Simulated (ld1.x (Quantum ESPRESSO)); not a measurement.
# Pseudopotential generation for iridium: TM, LDA (PW92), part 2 of 2

Aim: build the potential from the settings below, then test how well it stands in for the atom: other configurations, scattering, ghost states and the plane-wave cutoff that it needs.

ld1.x (Quantum ESPRESSO) 7.5; LDA (PW92), scalar-relativistic. Step numbers count through all parts.

## (3) Transferability test

The input, Ir.test.in:

```
 &input
   title='Ir', zed=77., rel=1, dft='PW', iswitch=2,
   config='[Xe] 4f14 5d7 6s2 6p0'
 /
 &test
   file_pseudo='Ir.UPF', nconf=10,
   configts(1)='5s2 5p6 5d7 6s2 6p0',
   configts(2)='5s2 5p6 5d7 6s1 6p0',
   configts(3)='5s2 5p6 5d7 6s0 6p0',
   configts(4)='5s2 5p6 5d6 6s0 6p0',
   configts(5)='5s2 5p6 5d7 6s0 6p2',
   configts(6)='5s2 5p6 5d7 6s1 6p1',
   configts(7)='5s2 5p6 5d8 6s1 6p0',
   configts(8)='5s2 5p6 5d5 6s0 6p0',
   configts(9)='5s2 5p6 5d7 6s2 6p0', lsdts(9)=1,
   configts(10)='5s2 5p6 5d7 6s1 6p0', lsdts(10)=1
 /
```

On the command line:

```console
ld1.x < Ir.test.in > Ir.test.out
```

Ir.test.out, the pseudopotential blocks, each with the warnings that came before it:

```text
     Warning: n=2, l=0 expected 1 nodes, found 2
     Warning: n=2, l=1 expected 0 nodes, found 1
     Warning: n=3, l=2 expected 0 nodes, found 1
     ---------------------- Testing the pseudopotential ----------------------

     Ir
     scalar relativistic calculation

     atomic number is 77.00   valence charge is 17.00
     dft =PW   lsd =0 sic =0 latt =0  beta=0.20 tr2=1.0E-14
     mesh =1277 r(mesh) = 100.10249 xmin = -7.00 dx = 0.01250

     n l     nl             e AE (Ry)        e PS (Ry)    De AE-PS (Ry)
     1 0     5S   1( 2.00)       -7.22475       -7.22475       -0.00000
     2 1     5P   1( 6.00)       -4.03688       -4.03688       -0.00000
     3 2     5D   1( 7.00)       -0.54062       -0.54063        0.00000
     2 0     6S   1( 2.00)       -0.48393       -0.62851        0.14458  !
     3 1     6P   1( 0.00)       -0.09895       -0.10431        0.00536  !

     eps = 9.7E-16  iter = 31

     Etot =  -35634.989436 Ry,  -17817.494718 Ha, -484838.730706 eV
     Etotps =  -221.309511 Ry,    -110.654756 Ha,   -3011.069293 eV

     Ekin =      63.518214 Ry,      31.759107 Ha,     864.209323 eV
     Encl =    -434.529090 Ry,    -217.264545 Ha,   -5912.069447 eV
     Ehrt =     176.271800 Ry,      88.135900 Ha,    2398.300022 eV
     Ecxc =     -30.378056 Ry,     -15.189028 Ha,    -413.314506 eV
     (Ecc =      -5.958963 Ry,      -2.979482 Ha,     -81.075824 eV)
     Epseu=       3.807620 Ry,       1.903810 Ha,      51.805314 eV

     ---------------------- End of pseudopotential test ----------------------

     ---------------------- Testing the pseudopotential ----------------------

     Ir
     [...]
     n l     nl             e AE (Ry)        e PS (Ry)    De AE-PS (Ry)
     1 0     5S   1( 2.00)       -7.84077       -7.93486        0.09409  !
     2 1     5P   1( 6.00)       -4.65431       -4.73925        0.08495  !
     3 2     5D   1( 7.00)       -1.14547       -1.21130        0.06583  !
     2 0     6S   1( 1.00)       -1.02228       -1.24764        0.22536  !
     3 1     6P   1( 0.00)       -0.54520       -0.59677        0.05157  !

     eps = 2.5E-15  iter = 24

     Etot =  -35634.241410 Ry,  -17817.120705 Ha, -484828.553300 eV
     Etotps =  -220.377268 Ry,    -110.188634 Ha,   -2998.385476 eV
     dEtot_ae =       0.748026 Ry
     dEtot_ps =       0.932243 Ry,   Delta E=      -0.184218 Ry

     [...]
     ---------------------- End of pseudopotential test ----------------------

     ---------------------- Testing the pseudopotential ----------------------

     Ir
     [...]
     n l     nl             e AE (Ry)        e PS (Ry)    De AE-PS (Ry)
     1 0     5S   1( 2.00)       -8.53225       -8.73904        0.20678  !
     2 1     5P   1( 6.00)       -5.34585       -5.53050        0.18464  !
     3 2     5D   1( 7.00)       -1.81610       -1.95685        0.14076  !
     2 0     6S   1( 0.00)       -1.60737       -1.93129        0.32392  !
     3 1     6P   1( 0.00)       -1.04789       -1.16339        0.11550  !

     eps = 3.4E-15  iter = 17

     Etot =  -35632.930001 Ry,  -17816.465000 Ha, -484810.710660 eV
     Etotps =  -218.792823 Ry,    -109.396412 Ha,   -2976.828009 eV
     dEtot_ae =       2.059435 Ry
     dEtot_ps =       2.516688 Ry,   Delta E=      -0.457253 Ry

     [...]
     ---------------------- End of pseudopotential test ----------------------

     ---------------------- Testing the pseudopotential ----------------------

     Ir
     [...]
     n l     nl             e AE (Ry)        e PS (Ry)    De AE-PS (Ry)
     1 0     5S   1( 2.00)       -9.55217       -9.77868        0.22651  !
     2 1     5P   1( 6.00)       -6.34671       -6.55234        0.20563  !
     3 2     5D   1( 6.00)       -2.73352       -2.89304        0.15952  !
     2 0     6S   1( 0.00)       -2.33800       -2.74657        0.40856  !
     3 1     6P   1( 0.00)       -1.67657       -1.83060        0.15403  !

     eps = 9.7E-15  iter = 13

     Etot =  -35630.662972 Ry,  -17815.331486 Ha, -484779.866172 eV
     Etotps =  -216.374409 Ry,    -108.187204 Ha,   -2943.923803 eV
     dEtot_ae =       4.326463 Ry
     dEtot_ps =       4.935103 Ry,   Delta E=      -0.608639 Ry

     [...]
     ---------------------- End of pseudopotential test ----------------------

     ---------------------- Testing the pseudopotential ----------------------

     Ir
     [...]
     n l     nl             e AE (Ry)        e PS (Ry)    De AE-PS (Ry)
     1 0     5S   1( 2.00)       -7.48410       -7.60956        0.12546  !
     2 1     5P   1( 6.00)       -4.29658       -4.40360        0.10702  !
     3 2     5D   1( 7.00)       -0.78091       -0.84986        0.06896  !
     2 0     6S   1( 0.00)       -0.65777       -0.85510        0.19733  !
     3 1     6P   1( 2.00)       -0.21966       -0.24005        0.02039  !

     eps = 8.2E-15  iter = 16

     Etot =  -35634.167102 Ry,  -17817.083551 Ha, -484827.542283 eV
     Etotps =  -220.151496 Ry,    -110.075748 Ha,   -2995.313690 eV
     dEtot_ae =       0.822334 Ry
     dEtot_ps =       1.158015 Ry,   Delta E=      -0.335682 Ry

     [...]
     ---------------------- End of pseudopotential test ----------------------

     ---------------------- Testing the pseudopotential ----------------------

     Ir
     [...]
     n l     nl             e AE (Ry)        e PS (Ry)    De AE-PS (Ry)
     1 0     5S   1( 2.00)       -7.36331       -7.42332        0.06001  !
     2 1     5P   1( 6.00)       -4.17581       -4.22747        0.05166  !
     3 2     5D   1( 7.00)       -0.67015       -0.70435        0.03420  !
     2 0     6S   1( 1.00)       -0.57975       -0.76011        0.18035  !
     3 1     6P   1( 1.00)       -0.16827       -0.18076        0.01249  !

     eps = 1.6E-15  iter = 21

     Etot =  -35634.592059 Ry,  -17817.296029 Ha, -484833.324114 eV
     Etotps =  -220.758176 Ry,    -110.379088 Ha,   -3003.567991 eV
     dEtot_ae =       0.397377 Ry
     dEtot_ps =       0.551336 Ry,   Delta E=      -0.153958 Ry

     [...]
     ---------------------- End of pseudopotential test ----------------------

     ---------------------- Testing the pseudopotential ----------------------

     Ir
     [...]
     n l     nl             e AE (Ry)        e PS (Ry)    De AE-PS (Ry)
     1 0     5S   1( 2.00)       -7.03986       -7.11082        0.07096  !
     2 1     5P   1( 6.00)       -3.86286       -3.92226        0.05941  !
     3 2     5D   1( 8.00)       -0.41494       -0.45384        0.03890  !
     2 0     6S   1( 1.00)       -0.42869       -0.58506        0.15637  !
     3 1     6P   1( 0.00)       -0.07586       -0.09160        0.01574  !

     eps = 9.2E-15  iter = 19

     Etot =  -35635.010218 Ry,  -17817.505109 Ha, -484839.013462 eV
     Etotps =  -221.199565 Ry,    -110.599783 Ha,   -3009.573403 eV
     dEtot_ae =      -0.020782 Ry
     dEtot_ps =       0.109946 Ry,   Delta E=      -0.130728 Ry

     [...]
     ---------------------- End of pseudopotential test ----------------------

     ---------------------- Testing the pseudopotential ----------------------

     Ir
     [...]
     n l     nl             e AE (Ry)        e PS (Ry)    De AE-PS (Ry)
     1 0     5S   1( 2.00)      -10.66618      -10.90259        0.23641  !
     2 1     5P   1( 6.00)       -7.43550       -7.65360        0.21810  !
     3 2     5D   1( 5.00)       -3.73142       -3.90035        0.16893  !
     2 0     6S   1( 0.00)       -3.12738       -3.62681        0.49943  !
     3 1     6P   1( 0.00)       -2.36929       -2.55967        0.19037  !

     eps = 2.2E-15  iter = 25

     Etot =  -35627.437460 Ry,  -17813.718730 Ha, -484735.980838 eV
     Etotps =  -212.983097 Ry,    -106.491548 Ha,   -2897.782654 eV
     dEtot_ae =       7.551976 Ry
     dEtot_ps =       8.326414 Ry,   Delta E=      -0.774438 Ry

     [...]
     ---------------------- End of pseudopotential test ----------------------

     ---------------------- Testing the pseudopotential ----------------------

     Ir
     [...]
     n l     nl             e AE (Ry)        e PS (Ry)    De AE-PS (Ry)
     1 0     5S   1( 1.00)       -7.26302       -7.26333        0.00031
     2 1     5P   1( 3.00)       -4.08488       -4.08382       -0.00106
     3 2     5D   1( 5.00)       -0.59224       -0.59223       -0.00002
     2 0     6S   1( 1.00)       -0.51131       -0.65723        0.14592  !
     3 1     6P   1( 0.00)       -0.10905       -0.11311        0.00406
     1 0     5S   2( 1.00)       -7.16859       -7.16568       -0.00291
     2 1     5P   2( 3.00)       -3.97046       -3.96897       -0.00149
     3 2     5D   2( 2.00)       -0.47341       -0.47200       -0.00141
     2 0     6S   2( 1.00)       -0.45033       -0.59090        0.14057  !
     3 1     6P   2( 0.00)       -0.08802       -0.09391        0.00590  !

     eps = 1.4E-15  iter = 22

     Etot =  -35635.078269 Ry,  -17817.539134 Ha, -484839.939341 eV
     Etotps =  -221.399531 Ry,    -110.699765 Ha,   -3012.294076 eV
     dEtot_ae =      -0.088833 Ry
     dEtot_ps =      -0.090020 Ry,   Delta E=       0.001187 Ry

     [...]
     ---------------------- End of pseudopotential test ----------------------

     ---------------------- Testing the pseudopotential ----------------------

     Ir
     [...]
     n l     nl             e AE (Ry)        e PS (Ry)    De AE-PS (Ry)
     1 0     5S   1( 1.00)       -7.87687       -7.97599        0.09912  !
     2 1     5P   1( 3.00)       -4.70124       -4.78917        0.08793  !
     3 2     5D   1( 5.00)       -1.20432       -1.27261        0.06829  !
     2 0     6S   1( 1.00)       -1.07027       -1.29328        0.22301  !
     3 1     6P   1( 0.00)       -0.57614       -0.62117        0.04503  !
     1 0     5S   2( 1.00)       -7.77736       -7.86263        0.08528  !
     2 1     5P   2( 3.00)       -4.57853       -4.65781        0.07928  !
     3 2     5D   2( 2.00)       -1.05504       -1.12016        0.06512  !
     2 0     6S   2( 0.00)       -0.94590       -1.17959        0.23369  !
     3 1     6P   2( 0.00)       -0.49418       -0.56200        0.06782  !

     eps = 8.5E-15  iter = 18

     Etot =  -35634.382987 Ry,  -17817.191494 Ha, -484830.479550 eV
     Etotps =  -220.519264 Ry,    -110.259632 Ha,   -3000.317428 eV
     dEtot_ae =       0.606449 Ry
     dEtot_ps =       0.790248 Ry,   Delta E=      -0.183799 Ry

     [...]
     ---------------------- End of pseudopotential test ----------------------
```

The tests as a table, with energies relative to 5s2 5p6 5d7 6s2 6p0. Spin-polarised rows fill open shells by Hund's rule and count from the unpolarised reference.

| valence configuration | charge | ΔE all-electron (eV) | error AE − PS (meV) |
| --- | --- | --- | --- |
| 5s2 5p6 5d7 6s1 6p0 | +1 | 10.177 | -2506 |
| 5s2 5p6 5d7 6s0 6p0 | +2 | 28.020 | -6221 |
| 5s2 5p6 5d6 6s0 6p0 | +3 | 58.865 | -8281 |
| 5s2 5p6 5d7 6s0 6p2 | 0 | 11.188 | -4567 |
| 5s2 5p6 5d7 6s1 6p1 | 0 | 5.407 | -2095 |
| 5s2 5p6 5d8 6s1 6p0 | 0 | -0.283 | -1779 |
| 5s2 5p6 5d5 6s0 6p0 | +4 | 102.750 | -10537 |
| 5s2 5p6 5d7 6s2 6p0 (spin-polarised) | 0 | -1.209 | +16 |
| 5s2 5p6 5d7 6s1 6p0 (spin-polarised) | +1 | 8.251 | -2501 |

## (4) Logarithmic derivatives

Taken from the files of the generation run. The phase is arctan(r·u′/u) with u = r·R, unwrapped, with energies in Ry. A pole is an energy at which the radial function vanishes at the test radius. The pseudo phase is shifted by a multiple of π to meet the all-electron one at the reference energy. Levels narrower than the energy grid can be missing from the poles. The last column is the largest difference on the grid between −1 and +1 Ry.

```tsv
channel	radius (bohr)	reference (Ry)	poles AE	poles PS	window around the reference with phases within 0.05 rad (Ry)	largest difference near zero (rad)
s	3.00	-7.22	-7.22, 0.67	-7.22, 0.15	below -1.4	0.648
p	3.00	-4.04	-4.01, 1.98	-4.01, 1.89	below -0.2	0.087
d	3.00	-0.54	-0.34, 4.28	-0.34, 4.47	below 1.4	0.010
```

Phases (rad) along the scan:

| E (Ry) | s AE | s PS | d AE | d PS |
| --- | --- | --- | --- | --- |
| -9.00 | 1.455 | 1.455 | 1.460 | 1.460 |
| -8.52 | 1.451 | 1.451 | 1.457 | 1.457 |
| -8.04 | 1.447 | 1.447 | 1.453 | 1.453 |
| -7.56 | 1.442 | 1.442 | 1.450 | 1.450 |
| -7.08 | -1.701 | -1.701 | 1.446 | 1.446 |
| -6.60 | -1.708 | -1.708 | 1.441 | 1.441 |
| -6.12 | -1.715 | -1.715 | 1.436 | 1.436 |
| -5.64 | -1.722 | -1.722 | 1.430 | 1.430 |
| -5.16 | -1.730 | -1.730 | 1.424 | 1.424 |
| -4.68 | -1.740 | -1.740 | 1.416 | 1.416 |
| -4.20 | -1.752 | -1.753 | 1.408 | 1.408 |
| -3.72 | -1.768 | -1.768 | 1.397 | 1.397 |
| -3.24 | -1.787 | -1.788 | 1.384 | 1.384 |
| -2.76 | -1.815 | -1.816 | 1.367 | 1.367 |
| -2.28 | -1.855 | -1.859 | 1.344 | 1.344 |
| -1.80 | -1.925 | -1.938 | 1.308 | 1.309 |
| -1.32 | -2.080 | -2.141 | 1.239 | 1.239 |
| -0.84 | -2.655 | -3.242 | 0.929 | 0.930 |
| -0.36 | -4.142 | -4.470 | -1.549 | -1.548 |
| 0.12 | -4.561 | -4.704 | -1.780 | -1.778 |
| 0.60 | -4.698 | -4.812 | -1.915 | -1.909 |
| 1.08 | -4.777 | -4.906 | -2.142 | -2.122 |
| 1.56 | -4.842 | -5.037 | -2.817 | -2.723 |
| 2.04 | -4.915 | -5.343 | -3.977 | -3.888 |
| 2.52 | -5.022 | -6.476 | -4.395 | -4.359 |
| 3.00 | -5.248 | -7.390 | -4.550 | -4.528 |
| 3.48 | -5.985 | -7.629 | -4.631 | -4.614 |
| 3.96 | -7.139 | -7.731 | -4.684 | -4.669 |
| 4.44 | -7.515 | -7.790 | -4.726 | -4.710 |
| 4.92 | -7.654 | -7.832 | -4.763 | -4.745 |

## (5) Cutoff and ghost test in a Bessel basis

A separate test, outside the generator: the pseudo-atom's Hamiltonian at the reference potential is diagonalised in spherical Bessel functions j_l(qr) that vanish at 20 bohr, with q² up to the cutoff.

All-electron valence levels (Ry): 5p -4.0369, 6p -0.0989, 5d -0.5406, 5s -7.2248, 6s -0.4839. The lowest levels of each channel (Ry) by cutoff; the last column sums, over occupied levels, occupation times the distance from the level at 400 Ry. A positive value at high cutoff is not a bound level.

| cutoff (Ry) | p #1 | p #2 | d #1 | s #1 | s #2 | f #1 | Σ f·Δε (mRy) |
| --- | --- | --- | --- | --- | --- | --- | --- |
| 8 | -2.8324 | -0.0387 | -0.0691 | -6.9120 | -0.4838 | 0.1149 | 11442.3 |
| 12 | -3.5426 | -0.0711 | -0.2928 | -6.9939 | -0.5799 | 0.1149 | 5259.0 |
| 18 | -3.9458 | -0.0971 | -0.4900 | -7.0302 | -0.6106 | 0.1149 | 1325.7 |
| 25 | -4.0311 | -0.1027 | -0.5342 | -7.1197 | -0.6113 | 0.1149 | 324.1 |
| 35 | -4.0364 | -0.1029 | -0.5405 | -7.2044 | -0.6193 | 0.1149 | 62.8 |
| 50 | -4.0367 | -0.1039 | -0.5406 | -7.2139 | -0.6272 | 0.1149 | 25.7 |
| 60 | -4.0368 | -0.1042 | -0.5406 | -7.2174 | -0.6275 | 0.1149 | 17.0 |
| 70 | -4.0369 | -0.1042 | -0.5406 | -7.2218 | -0.6276 | 0.1149 | 7.8 |
| 80 | -4.0369 | -0.1042 | -0.5406 | -7.2237 | -0.6278 | 0.1149 | 3.5 |
| 100 | -4.0369 | -0.1043 | -0.5406 | -7.2244 | -0.6284 | 0.1149 | 0.9 |
| 120 | -4.0369 | -0.1043 | -0.5406 | -7.2245 | -0.6285 | 0.1149 | 0.5 |
| 400 | -4.0369 | -0.1043 | -0.5406 | -7.2247 | -0.6285 | 0.1149 | 0.0 |

The sum stays within 10 mRy from 70 Ry and within 1 mRy from 100 Ry. The sum leaves out empty levels, which can need more. Ghost test: no level below the all-electron spectrum of its channel (p, d, s, f tested).

## (6) Outcome

This closing draws on all 2 parts.

| quantity | value |
| --- | --- |
| cutoffs for 10 and 1 mRy, occupied levels | 70 Ry and 100 Ry |
| bound ghosts | none found |
| largest miss of a reference level | 1967 meV (6s) |
| largest test error (AE − PS), unpolarised tests | -10537 meV, for 5s2 5p6 5d5 6s0 6p0 |
| largest phase difference near zero energy, channels read | 0.648 rad |

**Reading.** Already in the reference configuration the 6s level is off by 1967 meV; it has no partial wave or projector of its own. By total energies transferability is poor: the largest error is 10537 meV on 102.7 eV, for 5s2 5p6 5d5 6s0 6p0. That test lies far up in energy; among those under 40 eV, nearer to bonding, the largest error is 6221 meV. The potential is of middling hardness: the looser tolerance needs 70 Ry. The slowest occupied level is 5s: taken alone it needs 90 Ry to come within 1 mRy, against 60 Ry for 6s. The Bessel-basis test finds no level below the valence levels. Of the channels read, s scatters worst near zero energy, by up to 0.65 rad. In the s channel the atom's pole at 0.67 Ry sits lower, at 0.15 Ry, in the pseudo curve. All of this concerns the isolated atom, not yet a solid.

Timing: the calculation behind this took 3.3 s on one thread of Arm Neoverse N1. The machine was shared with other jobs, which can slow a run.
